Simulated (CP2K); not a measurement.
# C2H6In (SMILES C[In]C): GFN1-xTB

Aim: the vertical ionisation energy of C2H6In at GFN1-xTB, from 2 runs. 

Program for the calculation: CP2K 2026.2.

3 further runs of the same task are left out: 3 set aside as unsound or not needed.

### 1 Starting point

C2H6In has 9 atoms, charge 0, and is taken as a doublet. As SMILES, `C[In]C`. Geometry: relaxed at PBE0-D4/def2-TZVP.

Bond lengths: C1–In2 2.198 Å, In2–C3 2.198 Å, C1–H4 1.093 Å, C1–H5 1.089 Å, C1–H6 1.093 Å, C3–H7 1.093 Å, C3–H8 1.089 Å, C3–H9 1.093 Å. Some angles: C1–In2–C3 117.7°, In2–C1–H4 108.5°, In2–C1–H5 112.1°, In2–C1–H6 108.5°, In2–C3–H7 108.5°, In2–C3–H8 112.1°, In2–C3–H9 108.5°, H4–C1–H5 109.5°, H4–C1–H6 108.7°, H5–C1–H6 109.5°.

### 2 A single-point energy at GFN1-xTB

job.inp

```
&GLOBAL
 PROJECT job
 RUN_TYPE ENERGY
 PRINT_LEVEL MEDIUM
&END GLOBAL

&FORCE_EVAL
 METHOD QS
 &DFT
  CHARGE 0
  MULTIPLICITY 2
  UKS T
  # Quickstep
  &QS
   METHOD XTB
   EPS_DEFAULT 1.0E-10
   &XTB
    GFN_TYPE TBLITE
    &TBLITE
     METHOD GFN1
    &END TBLITE
    CHECK_ATOMIC_CHARGES F
   &END XTB
  &END QS
  # cluster boundary conditions
  &POISSON
   PERIODIC NONE
   POISSON_SOLVER ANALYTIC
  &END POISSON
  # SCF settings
  &SCF
   SCF_GUESS ATOMIC
   EPS_SCF 1.0E-07
   MAX_SCF 150
   ADDED_MOS 8
   &DIAGONALIZATION
    ALGORITHM STANDARD
   &END DIAGONALIZATION
   &MIXING
    METHOD DIRECT_P_MIXING
    ALPHA 0.4
   &END MIXING
   &SMEAR ON
    METHOD FERMI_DIRAC
    ELECTRONIC_TEMPERATURE [K] 300
    FIXED_MAGNETIC_MOMENT 1.0
   &END SMEAR
  &END SCF
  &PRINT
   &MOMENTS
    PERIODIC F
    REFERENCE COM
    MAX_MOMENT 1
   &END MOMENTS
   &MO ON
    ENERGIES T
    OCCUPATION_NUMBERS T
    NDIGITS 6
    &EACH
     QS_SCF 0
    &END EACH
    ADD_LAST NUMERIC
   &END MO
   &HIRSHFELD OFF
   &END HIRSHFELD
  &END PRINT
 &END DFT
 # structure
 &SUBSYS
  # vacuum box
  &CELL
   ABC [angstrom] 14.6 17.3 14.1
   PERIODIC NONE
  &END CELL
  &COORD
   SCALED T
   C    0.54157226   0.60328497   0.51704823
   In   0.52933048   0.50122890   0.42507092
   C    0.47946541   0.39341792   0.48938582
   H    0.47422158   0.61601561   0.54710426
   H    0.56661541   0.65361040   0.47861348
   H    0.58866610   0.58958208   0.57492908
   H    0.41133390   0.40390809   0.51885319
   H    0.47600993   0.34638960   0.43819929
   H    0.52565925   0.37745434   0.54717163
  &END COORD
 &END SUBSYS
&END FORCE_EVAL
```

The run is started by

```bash
OMP_NUM_THREADS=1 cp2k.psmp job.inp > job.out
```

Log:

```text
CP2K| version string:                                       CP2K version 2026.2
[...]
 GLOBAL| Method name                                                        CP2K
[...]
 GLOBAL| Run type                                                         ENERGY
[...]
                             - Atoms:                                          9
[...]
                             - Spherical basis functions:                     29
[...]
 Number of electrons:                                                          9
[...]
  *** SCF run converged in    12 steps ***
[...]
  Fermi energy:                                                -0.24685346165289
[...]
 TB_DIPOLE| Moment [Debye]          0.38177766       0.06920530      -1.53168622
 TB_DIPOLE| Derivative [a.u.]       0.00000000       0.00000000       0.00000000
[...]
 ENERGY| Total FORCE_EVAL ( QS ) energy [hartree]             -8.891516533444429
[...]
```

Wall time 0.26 s (1 thread of Arm Neoverse V2, shared host).

### 3 The singlet cation, same level

mol.inp

```
&FORCE_EVAL
  METHOD Quickstep
  &DFT
    CHARGE 1
    &QS
      METHOD XTB
      EPS_DEFAULT 1.0E-10
      &XTB
        GFN_TYPE TBLITE
        &TBLITE
          METHOD GFN1
        &END TBLITE
        CHECK_ATOMIC_CHARGES F
      &END XTB
    &END QS
    &POISSON
      PERIODIC NONE
      POISSON_SOLVER ANALYTIC
    &END POISSON
    &SCF
      SCF_GUESS ATOMIC
      EPS_SCF 1.0E-07
      MAX_SCF 150
      ADDED_MOS 8
      &DIAGONALIZATION
        ALGORITHM STANDARD
      &END DIAGONALIZATION
      &MIXING
        METHOD DIRECT_P_MIXING
        ALPHA 0.4
      &END MIXING
      &SMEAR ON
        METHOD FERMI_DIRAC
        ELECTRONIC_TEMPERATURE [K] 300
      &END SMEAR
    &END SCF
    &PRINT
      &MOMENTS
        PERIODIC F
        REFERENCE COM
        MAX_MOMENT 1
      &END MOMENTS
      &MO ON
        ENERGIES T
        OCCUPATION_NUMBERS T
        NDIGITS 6
        &EACH
          QS_SCF 0
        &END EACH
        ADD_LAST NUMERIC
      &END MO
      &HIRSHFELD OFF
      &END HIRSHFELD
    &END PRINT
  &END DFT
  &SUBSYS
    &CELL
      ABC 14.6 17.3 14.1
      PERIODIC NONE
    &END CELL
    &COORD
      SCALED T
      C    0.54157226   0.60328497   0.51704823
      In   0.52933048   0.50122890   0.42507092
      C    0.47946541   0.39341792   0.48938582
      H    0.47422158   0.61601561   0.54710426
      H    0.56661541   0.65361040   0.47861348
      H    0.58866610   0.58958208   0.57492908
      H    0.41133390   0.40390809   0.51885319
      H    0.47600993   0.34638960   0.43819929
      H    0.52565925   0.37745434   0.54717163
    &END COORD
  &END SUBSYS
&END FORCE_EVAL

&GLOBAL
  PROJECT_NAME mol
  RUN_TYPE ENERGY
  PRINT_LEVEL MEDIUM
&END GLOBAL
```

The run is started by

```bash
OMP_NUM_THREADS=1 cp2k.psmp mol.inp > mol.out
```

Log:

```text
CP2K| version string:                                       CP2K version 2026.2
[...]
 GLOBAL| Method name                                                        CP2K
[...]
 GLOBAL| Run type                                                         ENERGY
[...]
                             - Atoms:                                          9
[...]
                             - Spherical basis functions:                     29
[...]
 Number of electrons:                                                         16
[...]
  *** SCF run converged in    10 steps ***
[...]
  Fermi energy:                                                -0.52648573479159
[...]
 TB_DIPOLE| Moment [Debye]         -0.17503130      -0.03171575       0.70215787
 TB_DIPOLE| Derivative [a.u.]       0.00000000       0.00000000       0.00000000
[...]
 ENERGY| Total FORCE_EVAL ( QS ) energy [hartree]             -8.498675927538471
[...]
```

Wall time 0.28 s (1 thread of Arm Neoverse V2, shared host).

### 4 What came out

Level: GFN1-xTB.

| quantity | value |
| --- | --- |
| doublet C2H6In: total energy | -8.89152 Eh |
| doublet C2H6In: dipole moment (from atomic charges alone) | 1.58 D |
| doublet C2H6In: HOMO energy (highest over α and β) | -8.02 eV |
| doublet C2H6In: LUMO energy (lowest over α and β) | -7.63 eV |
| doublet C2H6In: dispersion energy | -5.56 kJ/mol |
| singlet cation: total energy | -8.49868 Eh |
| singlet cation: HOMO energy | -16.01 eV |
| singlet cation: LUMO energy | -13.43 eV |
| singlet cation: HOMO–LUMO gap | 2.58 eV |
| singlet cation: dispersion energy | -5.56 kJ/mol |
| vertical ionisation energy (to the singlet cation) | 10.690 eV |

What this shows: Removing an electron at fixed nuclei costs 10.69 eV (247 kcal/mol). Only the singlet of the ionised species was computed; a triplet could lie lower. xTB total energies overstate such differences by several eV unless an empirical shift is taken off; none is applied here. The dipole (doublet C2H6In) comes from point charges on the atoms alone, without atomic dipoles, so it is partial.
